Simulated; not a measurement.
# ScIn2: from a guess to a relaxed structure

Where does this trial cell of ScIn2 go when cell and atoms are let free?

Program: an electronic-structure code. Level of theory: DFT PBE, scalar-relativistic, plane waves, PAW. These are calculated values, not measurements.

1 further run of the same task is left out (it didn't finish).

### 1 Starting point

The structure is trigonal, space group R-3m (No. 166). The conventional cell has a = 5.653 Å, b = 5.653 Å, c = 8.151 Å, α = 90.00°, β = 90.00°, γ = 120.00°. Sc (site symmetry -3m) has 2 In at 2.75 Å as nearest neighbours. Around In (site symmetry 3m) lie 1 In at 2.64 Å and 1 Sc at 2.75 Å.

Structure file:

```cif
data_structure
_symmetry_space_group_name_H-M 'R-3m:H'
_symmetry_Int_Tables_number 166
_cell_length_a 5.6534
_cell_length_b 5.6534
_cell_length_c 8.1508
_cell_angle_alpha 90.000
_cell_angle_beta 90.000
_cell_angle_gamma 120.000
_cell_volume 225.61
loop_
_atom_site_label
_atom_site_type_symbol
_atom_site_symmetry_multiplicity
_atom_site_Wyckoff_symbol
_atom_site_fract_x
_atom_site_fract_y
_atom_site_fract_z
_atom_site_occupancy
Sc1 Sc 3 b 0.33333 0.66667 0.16667 1
In1 In 6 c 0.33333 0.66667 0.82881 1
```

Recipe of the guess: random cell by space group and Wyckoff sites (R-3m, No. 166). The dimensions are guesses.

### 2 A first look at the guess

input.yaml reads:

```yaml
crystal:
  lattice:
    - [2.82671534, 1.63200486, 2.71694897]
    - [-2.82671534, 1.63200486, 2.71694897]
    - [0.0, -3.26400972, 2.71694897]
  atoms:
    - { symbol: Sc, position: [0.5, 0.5, 0.5] }
    - { symbol: In, position: [0.16214032, 0.16214032, 0.16214032] }
    - { symbol: In, position: [0.83785968, 0.83785968, 0.83785968] }
basis:
  ecutwfc: 420
kpoints:
  mp_grid: { grid: [6, 6, 6] }
hamiltonian:
  xc: pbe
scf:
  occupations: { method: gaussian, width: 0.1 }
  lower_state_search: "off"
output:
  forces: true
  stress: true
  eigenvalues: true
```

Command:

```sh
dft run input.yaml --threads 1 --pin off --max-ram 2560MiB --backend cpu --events-out ev --progress --plain --runs-dir out
```

Log (excerpt; [...] marks lines left out):

```text
Warning: RAYON_NUM_THREADS=1 ignored (pool sized by the plan → 1); use --threads N
[...]
Pseudopotentials: kind: paw
Pseudopotential: Sc, paw, valence charge 11, recommended cutoff 420 eV (normal), Sc.paw
Pseudopotential: In, paw, valence charge 13, recommended cutoff 420 eV (normal), In.paw
Functional definition: PBE
[...]
Crystal: 3 atoms, lattice volume = 75.203 Å³
Basis set: ecut = 420 eV, 1473 PW (Γ), exchange–correlation on 60×60×60 points (8 copies of the dense FFT grid, shifted against one another)
Bands: 23, of which v1, the nominal top of the filled ones, is band 19 counted from 1 (18 counted from 0)
Symmetry: 12 space group operations
Space group: R-3m (ITA 166), of the structure as read, at distance tolerance 4.2e-5 Å
k-points: 32 of 216
[...]
SCF iter   1: F=—  HF=-13331.221309 eV  |F-HF|=—  |Δ(HF+E_count)|=         —  Δρ=3.57e-3  dr2=1.36e-2  ethr=1.77e-3  ⟨swp⟩=5.8  Hψ=3462  notcnv=0
[...]
SCF iter   6: F=-13331.217980 eV  HF=-13331.217981 eV  |F-HF|=2.84e-9  |Δ(HF+E_count)|=   7.88e-8  Δρ=9.62e-6  dr2=5.11e-8  ethr=2.70e-10  ⟨swp⟩=4.0  Hψ=3134  notcnv=0
[...]
SCF converged after 6 iterations
Free energy (F): -13331.217980 eV
[...]
E sigma→0 (E₀):  -13331.211498 eV
Entropy (-TS):   -0.012965 eV (-4.322 meV/atom)
Fermi energy:    10.286261 eV
[...]
--- Forces (eV/Å), atoms counted from 1 ---
  atom   1  Sc     0.00000000     0.00000000    -0.00000000
  atom   2  In     0.00000000     0.00000000     0.51315580
  atom   3  In     0.00000000    -0.00000000    -0.51315580
[...]
--- Stress (GPa, compression-positive) ---
       -2.490095       0.000000       0.000000
       -0.000000      -2.490095       0.000000
        0.000000       0.000000      17.187237
  P = ⅓ Tr σ = 4.0690 GPa (40.690 kbar)
--- Band table (eV; the first three rows and the last of 32) ---
  k-point 0: bands = ["-39.8062", "-18.4933", "-18.4933", "-18.3486", "-4.7950", "-4.4209", "-4.4209", "-4.2300", "-4.2300", "-4.0778", "-4.0778", "-3.9747", "-3.9747", "-3.7947", "1.4665", "9.1554", "9.1554", "9.2312", "10.0436", "11.6467", "11.6467", "12.3814", "12.3814"]
[...]
```

Run time: 2.8 s. Hardware: 1 thread of Intel Xeon Platinum 8375C at 2.90GHz (Ice Lake), shared host; peak memory 0.42 GiB.

Read-out: pressure 4.1 GPa, largest force 0.51 eV/Å, gap on this mesh none (metal). A guess like this is first relaxed loosely on the coarse mesh.

### 3 Coarse relaxation

input.yaml: that of step 2 with these lines changed.

```diff
@@ -22 +22,6 @@
   eigenvalues: true
+relax:
+  adjacent_minimum: "off"
+  f_tol: 0.04
+  max_steps: 70
+  cell: { stress_tol: 0.4 }
```

Command:

```sh
dft run input.yaml --threads 1 --pin off --max-ram 2560MiB --backend cpu --events-out ev --progress --plain --runs-dir out
```

Log:

```text
Warning: RAYON_NUM_THREADS=1 ignored (pool sized by the plan → 1); use --threads N
Engine: dft, x86_64-unknown-linux-gnu
Pseudopotentials: kind: paw
Pseudopotential: Sc, paw, valence charge 11, recommended cutoff 420 eV (normal), Sc.paw
Pseudopotential: In, paw, valence charge 13, recommended cutoff 420 eV (normal), In.paw
Functional definition: PBE
  parameter kappa = 0.804
  parameter beta = 0.06672455060314922
  exchange = pbe_x(kappa = kappa, mu = beta*pi^2/3)
  correlation = pbe_c(beta = beta)
Crystal: 3 atoms, lattice volume = 75.203 Å³
Basis set: ecut = 420 eV, 1473 PW (Γ), exchange–correlation on 60×60×60 points (8 copies of the dense FFT grid, shifted against one another)
Bands: 23, of which v1, the nominal top of the filled ones, is band 19 counted from 1 (18 counted from 0)
Symmetry: 12 space group operations
Space group: R-3m (ITA 166), of the structure as read, at distance tolerance 4.2e-5 Å
k-points: 32 of 216
Non-local potential: Sc, projectors of the file, l = 0: 3, l = 1: 2, l = 2: 3, l = 3: 1
Non-local potential: In, projectors of the file, l = 0: 2, l = 1: 2, l = 2: 2, l = 3: 2
PAW form: soft (Blöchl's): semilocal exchange-correlation on the pseudo side does not see the compensation charge
PAW one-centre angular grid: Sc, 590 points (default); XC on 64 Gauss nodes
PAW one-centre angular grid: In, 590 points (default); XC on 64 Gauss nodes
Initial density: superposition of atomic densities (neutral atoms: chi_scale 0, normalization atom), corrected by the library's trained network
Initial wavefunctions: pseudopotential atomic-orbital guess
Functional: x = pbe(κ = 0.804, μ = 0.2195149727645171), c = pbe(β = 0.06672455060314922)
SCF iter   1: F=—  HF=-13331.221309 eV  |F-HF|=—  |Δ(HF+E_count)|=         —  Δρ=3.57e-3  dr2=1.36e-2  ethr=1.77e-3  ⟨swp⟩=5.8  Hψ=3462  notcnv=0
preconditioner: auto → Kerker (q_TF=auto, 2.424 Å⁻¹)  [metal: Δε(μ)=0.026 eV  Ē_g=12.371 eV  σ=0.100 eV  W_gap=0.14  n_scr=20 (ndim 8)  ℏωp=23.1 eV  f_vac=0.000  D(μ)=2.51/eV (n_scr^D=20)]
SCF iter   2: F=—  HF=-13331.218423 eV  |F-HF|=—  |Δ(HF+E_count)|=   2.89e-3  Δρ=1.66e-3  dr2=2.08e-3  ethr=3.67e-5  ⟨swp⟩=1.3  Hψ=1006  notcnv=0
SCF iter   3: F=—  HF=-13331.218037 eV  |F-HF|=—  |Δ(HF+E_count)|=   3.86e-4  Δρ=5.43e-4  dr2=3.09e-4  ethr=5.62e-6  ⟨swp⟩=2.2  Hψ=1230  notcnv=0
SCF iter   4: F=—  HF=-13331.218020 eV  |F-HF|=—  |Δ(HF+E_count)|=   1.69e-5  Δρ=1.62e-4  dr2=1.78e-5  ethr=8.34e-7  ⟨swp⟩=2.0  Hψ=806  notcnv=0
SCF iter   5: F=—  HF=-13331.217980 eV  |F-HF|=—  |Δ(HF+E_count)|=   4.00e-5  Δρ=3.65e-5  dr2=1.49e-6  ethr=4.80e-8  ⟨swp⟩=2.9  Hψ=1311  notcnv=0
SCF iter   6: F=-13331.217980 eV  HF=-13331.217981 eV  |F-HF|=2.83e-9  |Δ(HF+E_count)|=   7.91e-8  Δρ=9.62e-6  dr2=5.10e-8  ethr=2.70e-10  ⟨swp⟩=4.0  Hψ=3135  notcnv=0
SCF 1 converged in 6 iterations: F = -13331.217980 eV  dr2 = 5.10e-8
relax step   1: F+E_penalty+E_count = -13331.21798050 eV  Δ(F+E_penalty+E_count) = +0.000e0 eV  max|allowed force component| = 5.132e-1 eV/Å  Δτ_max = 0.0000 Å  P = +4.069 GPa  Ω = 75.203 Å³  (6 SCF iters, dr2 threshold 1.00e-7 eV, accepted)
Crystal: 3 atoms, lattice volume = 77.283 Å³
Basis set: ecut = 420 eV, 1497 PW (Γ), exchange–correlation on 60×60×60 points (8 copies of the dense FFT grid, shifted against one another)
Initial density: handed on by an earlier stage of this run
Initial wavefunctions: those handed on with the density
iter 1 solved again at ethr=8.46e-5 eV; its pass at ethr=3.10e-3 eV (dr2=3.13e-2 eV) is discarded
SCF iter   1: F=—  HF=-13331.514945 eV  |F-HF|=—  |Δ(HF+E_count)|=         —  Δρ=5.12e-3  dr2=3.20e-2  ethr=8.46e-5  ⟨swp⟩=1.1  Hψ=4597  notcnv=0
preconditioner: auto → Resta (q_TF=auto, 2.413 Å⁻¹)  ε∞=4.4  [insulator: Δε(μ)=0.113 eV  Ē_g=12.277 eV  σ=0.100 eV  W_gap=0.57  n_scr=20 (ndim 8)  ℏωp=22.7 eV  f_vac=0.000  D(μ)=2.27/eV (n_scr^D=20)  ε∞_Penn≈4.4]
SCF iter   2: F=—  HF=-13331.508235 eV  |F-HF|=—  |Δ(HF+E_count)|=   6.71e-3  Δρ=2.81e-3  dr2=9.13e-3  ethr=8.46e-5  ⟨swp⟩=1.9  Hψ=778  notcnv=0
SCF iter   3: F=—  HF=-13331.506263 eV  |F-HF|=—  |Δ(HF+E_count)|=   1.97e-3  Δρ=1.61e-3  dr2=3.41e-3  ethr=2.47e-5  ⟨swp⟩=2.0  Hψ=1327  notcnv=0
SCF iter   4: F=—  HF=-13331.505611 eV  |F-HF|=—  |Δ(HF+E_count)|=   6.53e-4  Δρ=2.49e-4  dr2=4.04e-5  ethr=9.21e-6  ⟨swp⟩=2.0  Hψ=1305  notcnv=0
SCF iter   5: F=—  HF=-13331.505563 eV  |F-HF|=—  |Δ(HF+E_count)|=   4.72e-5  Δρ=5.69e-5  dr2=1.84e-6  ethr=1.09e-7  ⟨swp⟩=2.3  Hψ=1007  notcnv=0
SCF iter   6: F=-13331.505564 eV  HF=-13331.505564 eV  |F-HF|=2.24e-8  |Δ(HF+E_count)|=   7.97e-7  Δρ=1.28e-5  dr2=1.04e-7  ethr=8.11e-10  ⟨swp⟩=5.9  Hψ=3248  notcnv=0
SCF 2 converged in 6 iterations: F = -13331.505564 eV  dr2 = 1.04e-7
relax step   2: F+E_penalty+E_count = -13331.50556422 eV  Δ(F+E_penalty+E_count) = -2.876e-1 eV  max|allowed force component| = 1.620e-2 eV/Å  Δτ_max = 0.0255 Å  P = +0.663 GPa  Ω = 77.283 Å³  energy of the carried Pulay correction = -5.048e-4 eV  (6 SCF iters, dr2 threshold 3.00e-7 eV, accepted)
Crystal: 3 atoms, lattice volume = 76.562 Å³
Basis set: ecut = 420 eV, 1509 PW (Γ), exchange–correlation on 60×60×60 points (8 copies of the dense FFT grid, shifted against one another)
iter 1 solved again at ethr=4.72e-5 eV; its pass at ethr=3.10e-3 eV (dr2=1.75e-2 eV) is discarded
SCF iter   1: F=—  HF=-13331.589290 eV  |F-HF|=—  |Δ(HF+E_count)|=         —  Δρ=3.87e-3  dr2=1.81e-2  ethr=4.72e-5  ⟨swp⟩=1.0  Hψ=4250  notcnv=0
preconditioner: auto → Resta (q_TF=auto, 2.417 Å⁻¹)  ε∞=4.5  [insulator: Δε(μ)=0.111 eV  Ē_g=12.222 eV  σ=0.100 eV  W_gap=0.51  n_scr=20 (ndim 8)  ℏωp=22.9 eV  f_vac=0.000  D(μ)=2.33/eV (n_scr^D=20)  ε∞_Penn≈4.5]
SCF iter   2: F=—  HF=-13331.585455 eV  |F-HF|=—  |Δ(HF+E_count)|=   3.84e-3  Δρ=2.18e-3  dr2=5.91e-3  ethr=4.72e-5  ⟨swp⟩=1.0  Hψ=737  notcnv=0
SCF iter   3: F=—  HF=-13331.583910 eV  |F-HF|=—  |Δ(HF+E_count)|=   1.54e-3  Δρ=5.99e-4  dr2=4.41e-4  ethr=1.60e-5  ⟨swp⟩=2.0  Hψ=867  notcnv=0
SCF iter   4: F=—  HF=-13331.583851 eV  |F-HF|=—  |Δ(HF+E_count)|=   5.93e-5  Δρ=2.09e-4  dr2=3.67e-5  ethr=1.19e-6  ⟨swp⟩=2.5  Hψ=1323  notcnv=0
SCF iter   5: F=—  HF=-13331.583809 eV  |F-HF|=—  |Δ(HF+E_count)|=   4.12e-5  Δρ=5.51e-5  dr2=2.03e-6  ethr=9.92e-8  ⟨swp⟩=2.0  Hψ=840  notcnv=0
SCF iter   6: F=-13331.583810 eV  HF=-13331.583810 eV  |F-HF|=2.62e-8  |Δ(HF+E_count)|=   6.14e-7  Δρ=1.10e-5  dr2=8.76e-8  ethr=8.11e-10  ⟨swp⟩=5.2  Hψ=3162  notcnv=0
SCF 3 converged in 6 iterations: F = -13331.583810 eV  dr2 = 8.76e-8
relax step   3: F+E_penalty+E_count = -13331.58381004 eV  Δ(F+E_penalty+E_count) = -7.825e-2 eV  max|allowed force component| = 1.246e-2 eV/Å  Δτ_max = 0.0027 Å  P = +0.497 GPa  Ω = 76.562 Å³  energy of the carried Pulay correction = -3.325e-4 eV  (6 SCF iters, dr2 threshold 3.00e-7 eV, accepted)
Crystal: 3 atoms, lattice volume = 76.641 Å³
Basis set: ecut = 420 eV, 1521 PW (Γ), exchange–correlation on 60×60×60 points (8 copies of the dense FFT grid, shifted against one another)
iter 1 solved again at ethr=1.11e-5 eV; its pass at ethr=3.10e-3 eV (dr2=4.12e-3 eV) is discarded
SCF iter   1: F=—  HF=-13331.595123 eV  |F-HF|=—  |Δ(HF+E_count)|=         —  Δρ=1.72e-3  dr2=3.80e-3  ethr=1.11e-5  ⟨swp⟩=2.0  Hψ=4292  notcnv=0
preconditioner: auto → Kerker (q_TF=auto, 2.416 Å⁻¹)  [metal: Δε(μ)=0.077 eV  Ē_g=12.231 eV  σ=0.100 eV  W_gap=0.38  n_scr=20 (ndim 8)  ℏωp=22.8 eV  f_vac=0.000  D(μ)=2.55/eV (n_scr^D=20)]
SCF iter   2: F=—  HF=-13331.594454 eV  |F-HF|=—  |Δ(HF+E_count)|=   6.69e-4  Δρ=1.08e-3  dr2=1.58e-3  ethr=1.03e-5  ⟨swp⟩=1.0  Hψ=736  notcnv=0
SCF iter   3: F=—  HF=-13331.594002 eV  |F-HF|=—  |Δ(HF+E_count)|=   4.52e-4  Δρ=2.56e-4  dr2=8.09e-5  ethr=4.26e-6  ⟨swp⟩=2.1  Hψ=887  notcnv=0
SCF iter   4: F=—  HF=-13331.593950 eV  |F-HF|=—  |Δ(HF+E_count)|=   5.23e-5  Δρ=9.08e-5  dr2=6.48e-6  ethr=2.19e-7  ⟨swp⟩=2.0  Hψ=1280  notcnv=0
SCF iter   5: F=—  HF=-13331.593951 eV  |F-HF|=—  |Δ(HF+E_count)|=   4.80e-7  Δρ=2.78e-5  dr2=5.37e-7  ethr=1.75e-8  ⟨swp⟩=2.0  Hψ=1299  notcnv=0
SCF iter   6: F=-13331.593951 eV  HF=-13331.593951 eV  |F-HF|=6.07e-9  |Δ(HF+E_count)|=   2.04e-7  Δρ=5.68e-6  dr2=3.30e-8  ethr=8.11e-10  ⟨swp⟩=5.0  Hψ=2811  notcnv=0
SCF 4 converged in 6 iterations: F = -13331.593951 eV  dr2 = 3.30e-8
relax step   4: F+E_penalty+E_count = -13331.59395086 eV  Δ(F+E_penalty+E_count) = -1.014e-2 eV  max|allowed force component| = 1.349e-3 eV/Å  Δτ_max = 0.0013 Å  P = +0.351 GPa  Ω = 76.641 Å³  energy of the carried Pulay correction = -3.515e-4 eV  (6 SCF iters, dr2 threshold 3.00e-7 eV, accepted)
Crystal: 3 atoms, lattice volume = 77.233 Å³
iter 1 solved again at ethr=2.44e-6 eV; its pass at ethr=3.10e-3 eV (dr2=9.04e-4 eV) is discarded
SCF iter   1: F=—  HF=-13331.594971 eV  |F-HF|=—  |Δ(HF+E_count)|=         —  Δρ=6.91e-4  dr2=9.80e-4  ethr=2.44e-6  ⟨swp⟩=2.0  Hψ=4125  notcnv=0
preconditioner: auto → Kerker (q_TF=auto, 2.413 Å⁻¹)  [metal: Δε(μ)=0.071 eV  Ē_g=12.220 eV  σ=0.100 eV  W_gap=0.36  n_scr=20 (ndim 8)  ℏωp=22.8 eV  f_vac=0.000  D(μ)=2.58/eV (n_scr^D=20)]
SCF iter   2: F=—  HF=-13331.594808 eV  |F-HF|=—  |Δ(HF+E_count)|=   1.63e-4  Δρ=2.88e-4  dr2=1.24e-4  ethr=2.44e-6  ⟨swp⟩=2.0  Hψ=818  notcnv=0
SCF iter   3: F=—  HF=-13331.594739 eV  |F-HF|=—  |Δ(HF+E_count)|=   6.86e-5  Δρ=1.45e-4  dr2=3.74e-5  ethr=3.35e-7  ⟨swp⟩=1.3  Hψ=764  notcnv=0
SCF iter   4: F=—  HF=-13331.594729 eV  |F-HF|=—  |Δ(HF+E_count)|=   1.08e-5  Δρ=3.42e-5  dr2=1.21e-6  ethr=1.01e-7  ⟨swp⟩=2.0  Hψ=880  notcnv=0
SCF iter   5: F=-13331.594728 eV  HF=-13331.594728 eV  |F-HF|=5.81e-8  |Δ(HF+E_count)|=   1.86e-7  Δρ=1.15e-5  dr2=1.10e-7  ethr=8.11e-10  ⟨swp⟩=5.3  Hψ=3152  notcnv=0
SCF 5 converged in 5 iterations: F = -13331.594728 eV  dr2 = 1.10e-7
relax step   5: F+E_penalty+E_count = -13331.59472830 eV  Δ(F+E_penalty+E_count) = -7.774e-4 eV  max|allowed force component| = 7.253e-3 eV/Å  Δτ_max = 0.0016 Å  P = -0.039 GPa  Ω = 77.233 Å³  energy of the carried Pulay correction = -4.929e-4 eV  (5 SCF iters, dr2 threshold 3.00e-7 eV, accepted)
Initial wavefunctions: pseudopotential atomic-orbital guess (no wavefunctions were taken with the density)
iter 1 solved again at ethr=3.63e-9 eV; its pass at ethr=3.10e-3 eV (dr2=1.34e-6 eV) is discarded
SCF iter   1: F=—  HF=-13331.595122 eV  |F-HF|=—  |Δ(HF+E_count)|=         —  Δρ=8.00e-5  dr2=6.73e-7  ethr=3.63e-9  ⟨swp⟩=3.6  Hψ=5794  notcnv=0
preconditioner: auto → Kerker (q_TF=auto, 2.413 Å⁻¹)  [metal: Δε(μ)=0.071 eV  Ē_g=12.200 eV  σ=0.100 eV  W_gap=0.36  n_scr=20 (ndim 8)  ℏωp=22.8 eV  f_vac=0.000  D(μ)=2.61/eV (n_scr^D=20)]
SCF iter   2: F=—  HF=-13331.595083 eV  |F-HF|=—  |Δ(HF+E_count)|=   3.91e-5  Δρ=4.24e-5  dr2=1.71e-7  ethr=1.82e-9  ⟨swp⟩=2.2  Hψ=949  notcnv=0
SCF iter   3: F=—  HF=-13331.595084 eV  |F-HF|=—  |Δ(HF+E_count)|=   1.17e-6  Δρ=4.82e-6  dr2=1.50e-8  ethr=4.61e-10  ⟨swp⟩=2.0  Hψ=1235  notcnv=0
SCF iter   4: F=-13331.595084 eV  HF=-13331.595084 eV  |F-HF|=2.71e-10  |Δ(HF+E_count)|=   6.07e-9  Δρ=1.21e-6  dr2=1.29e-9  ethr=5.19e-12  ⟨swp⟩=3.4  Hψ=2940  notcnv=0
SCF 6 converged in 4 iterations: F = -13331.595084 eV  dr2 = 1.29e-9
relax step   6: F+E_penalty+E_count = -13331.59508373 eV  Δ(F+E_penalty+E_count) = -3.554e-4 eV  max|allowed force component| = 7.463e-3 eV/Å  Δτ_max = 0.0000 Å  P = -0.039 GPa  Ω = 77.233 Å³  stress off target by 1.28e-1 GPa  SCF on the basis re-selected at this cell (its energy is not comparable with the rows above)  (4 SCF iters)
basis re-selected at this cell: Δ(F+E_penalty+E_count) = -3.554e-4 eV, ΔP = -0.001 GPa vs the last step (what re-selecting the basis moved, of the pressure what is left beyond the Pulay correction that the steps carried, after the strain that the cell walked since its last selection, with what the two solves' SCF thresholds leave and, on support functions, any second-order correction that the steps lacked; it is no measure of the basis error at this ecutwfc). This SCF's stress stands 1.28e-1 GPa from its target on what of the cell is left free (relax.cell.stress_tol is 4.00e-1 GPa) and its largest allowed force component is 7.46e-3 eV/Å (relax.f_tol is 4.00e-2 eV/Å): within both
SCF converged after 4 iterations
Free energy (F): -13331.595084 eV
Harris-Foulkes:  -13331.595084 eV  (|F-HF|=2.71e-10)
Internal energy: -13331.582027 eV  (E = F + TS)
E sigma→0 (E₀):  -13331.588555 eV
Entropy (-TS):   -0.013057 eV (-4.352 meV/atom)
Fermi energy:    10.035450 eV
--- Per-component energies (eV) ---
  E_band       = -222.484244
  E_kinetic    = 744.951360
  E_local      = -3067.718561  (includes V_loc(G=0)·N_el)
  E_nonlocal   = 815.166562
  E_hartree    = 1165.463283
  E_xc         = -536.160031
  E_vxc        = -329.147983  (∫ρ·V_xc dr)
  E_paw        = -9261.227433  (= ΣΔE_a)
  E_vpaw       = -716.661323  (= ΣTr[D̂ρ^β])
  E_aug_tail   = 0.000062  (compensation charges beyond the density's cutoff)
  E_ewald      = -3192.057268
  E_smearing   = -0.013057  (= −TS)
  E_closure    = 0.000000  (closes the sum)
  Σ components = -13331.595084   (vs F -13331.595084, Δ=0.00e0)
--- Forces (eV/Å), atoms counted from 1 ---
  atom   1  Sc     0.00000000     0.00000000     0.00000000
  atom   2  In     0.00000000     0.00000000     0.00746294
  atom   3  In     0.00000000    -0.00000000    -0.00746294
  max |Σ_I F_I| component: 8.67e-19 eV/Å
--- Stress (GPa, compression-positive) ---
       -0.122654       0.000000       0.000000
        0.000000      -0.122654       0.000000
        0.000000       0.000000       0.128126
  P = ⅓ Tr σ = -0.0391 GPa (-0.391 kbar)
--- Band table (eV; the first three rows and the last of 32) ---
  k-point 0: bands = ["-40.2712", "-18.9280", "-18.9280", "-18.8348", "-4.7927", "-4.5826", "-4.5826", "-4.5382", "-4.5382", "-4.3956", "-4.3956", "-4.3108", "-4.3108", "-4.1951", "1.2880", "8.7042", "8.7042", "9.0517", "10.0846", "11.0326", "11.0326", "12.1816", "12.1816"]
  k-point 1: bands = ["-40.2711", "-18.9295", "-18.9277", "-18.8359", "-4.7817", "-4.5937", "-4.5690", "-4.5627", "-4.5508", "-4.3841", "-4.3656", "-4.3197", "-4.3023", "-4.2069", "1.5384", "7.2270", "8.8841", "9.8760", "10.2948", "10.8657", "11.1154", "11.1891", "12.0060"]
  k-point 2: bands = ["-40.2709", "-18.9326", "-18.9273", "-18.8379", "-4.7568", "-4.6174", "-4.6092", "-4.5899", "-4.5044", "-4.3605", "-4.3448", "-4.3241", "-4.2873", "-4.2317", "2.2619", "5.4377", "9.4081", "9.8795", "10.3375", "10.6136", "11.1040", "11.2515", "11.7303"]
  k-point 31: bands = ["-40.2701", "-18.9340", "-18.9340", "-18.8477", "-4.6086", "-4.5156", "-4.5156", "-4.4597", "-4.4398", "-4.4398", "-4.4232", "-4.4232", "-4.3823", "-4.3823", "4.3721", "6.6247", "7.5756", "7.8636", "7.8636", "10.9081", "10.9081", "11.3351", "11.6703"]
--- Relaxed structure (5 steps of the walk, 5 accepted, 1 SCFs on fresh bases) ---
  F+E_penalty+E_count = -13331.59508373 eV   max|allowed force component| = 7.463e-3 eV/Å   (the final SCF, on the basis selected at the relaxed cell)
  cell:  # Å, volume = 77.2326 Å³
    - [2.7332767436135406, 1.5780580636950214, 2.9843036407253503]
    - [-2.7332767436135406, 1.5780580636950214, 2.9843036407253503]
    - [-1.701254851754943e-33, -3.156116127390043, 2.9843036407253503]
  atoms:
    - { symbol: Sc, position: [0.49999999999999994, 0.49999999999999994, 0.49999999999999994] }
    - { symbol: In, position: [0.1645890930643984, 0.1645890930643984, 0.1645890930643984] }
    - { symbol: In, position: [0.8354109069356017, 0.8354109069356017, 0.8354109069356017] }
```

It took 19 s on 1 thread of Intel Xeon Platinum 8375C at 2.90GHz (Ice Lake), shared host; peak memory 0.45 GiB.

Step by step:

| step | energy from step 1 (eV/cell) | largest force component (eV/Å) | pressure (GPa) | volume (Å³) |
| --- | --- | --- | --- | --- |
| 1 | 0.0000 | 0.5132 | 4.07 | 75.20 |
| 2 | -0.2876 | 0.0162 | 0.66 | 77.28 |
| 3 | -0.3658 | 0.0125 | 0.50 | 76.56 |
| 4 | -0.3760 | 0.0013 | 0.35 | 76.64 |
| 5 | -0.3767 | 0.0073 | -0.04 | 77.23 |
| 6 | -0.3771 | 0.0075 | -0.04 | 77.23 |

Step 1 is the start. Step 6 repeats the geometry before it on a plane-wave basis chosen anew for that cell, so its energy need not be comparable with the rows above.

Lengths and angles in the start's conventional setting:

|  | before | after | change |
| --- | --- | --- | --- |
| a (Å) | 5.653 | 5.467 | -3.3 % |
| b (Å) | 5.653 | 5.467 | -3.3 % |
| c (Å) | 8.151 | 8.953 | +9.8 % |
| volume (Å³/atom) | 25.07 | 25.74 | +2.7 % |
| shortest distance (Å) | 2.643 | 2.947 | +11.5 % |
| space group (0.01 Å) | R-3m | R-3m | same |

Forces and stress were held to the start's 12 operations: a distortion of lower symmetry was not tested.

(Part 1 of 2 ends here.)
